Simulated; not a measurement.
**Re: one candidate of a structure search**

Where does this trial cell of Re go when cell and atoms are let free?

Method: DFT PBE, scalar-relativistic, plane waves, PAW.

### 1 The starting structure

It takes space group Pmmm (No. 47, orthorhombic). Conventional cell: a = 2.011 Å, b = 3.225 Å, c = 14.000 Å, α = 90.00°, β = 90.00°, γ = 90.00°. Re (site symmetry mmm) has 2 Re at 2.01 Å as nearest neighbours.

Coordinates:

```cif
data_structure
_symmetry_space_group_name_H-M 'P 1'
_symmetry_Int_Tables_number 1
_cell_length_a 2.0109
_cell_length_b 3.2253
_cell_length_c 14.0000
_cell_angle_alpha 90.000
_cell_angle_beta 90.000
_cell_angle_gamma 90.000
_cell_volume 90.80
loop_
_atom_site_label
_atom_site_type_symbol
_atom_site_fract_x
_atom_site_fract_y
_atom_site_fract_z
_atom_site_occupancy
Re1 Re 0.50000 0.50000 0.50000 1
```

The cell is invented: random sheet by layer group and Wyckoff sites. The dimensions are guesses.

It is a sheet, periodic along a and b, with vacuum along c; volumes and pressures of the box carry no meaning, and space groups named for it are those of the box.

### 2 The guess as it stands, on a coarse mesh

input.yaml

```yaml
crystal:
  lattice:
    - [2.010906, 0.0, 0.0]
    - [0.0, 3.225309, 0.0]
    - [0.0, 0.0, 14.0]
  atoms:
    - { symbol: Re, position: [0.5, 0.5, 0.5] }
  periodic: [true, true, false]
basis:
  ecutwfc: 420
kpoints:
  mp_grid: { grid: [8, 6, 1] }
hamiltonian:
  xc: pbe
scf:
  occupations: { method: gaussian, width: 0.1 }
  lower_state_search: "off"
output:
  forces: true
  stress: true
  eigenvalues: true
```

On the command line:

```console
> dft run input.yaml --threads 1 --pin off --max-ram 2560MiB --backend cpu --events-out ev --progress --plain --runs-dir out
```

Standard output (excerpt; [...] marks lines left out):

```text
[...]
SCF converged after 6 iterations
Free energy (F): -10862.690671 eV
[...]
E sigma→0 (E₀):  -10862.688885 eV
Entropy (-TS):   -0.003572 eV (-3.572 meV/atom)
Fermi energy:    -4.839583 eV
[...]
--- Forces (eV/Å), atoms counted from 1 ---
  atom   1  Re    -0.00000000     0.00000000     0.00000000
[...]
--- 2D stress c σ (N/m, compression-positive) ---
       50.223997       0.000000       0.000000
        0.000000     -10.352838       0.000000
        0.000000       0.000000       0.000000
  P = ½ c Tr σ = 19.9356 N/m
--- Band table (eV; the first three rows and the last of 20) ---
  k-point 0: bands = ["-85.8373", "-47.4325", "-47.3768", "-43.9310", "-12.9739", "-10.6781", "-7.6680", "-6.0737", "-4.2616", "-0.3194 (-0.3322°)", "0.0948", "0.8695"]
[...]
  ° read free of the cell's end (the report's vacuum.weakly_bound_levels)
```

Wall time 2.3 s (1 thread of Arm Neoverse V2, shared host); peak memory 0.34 GiB.

Read-out: largest force 0.00 eV/Å, gap on this mesh none (metal). A guess like this is first relaxed loosely on the coarse mesh.

(Continued in part 2 of 3.)
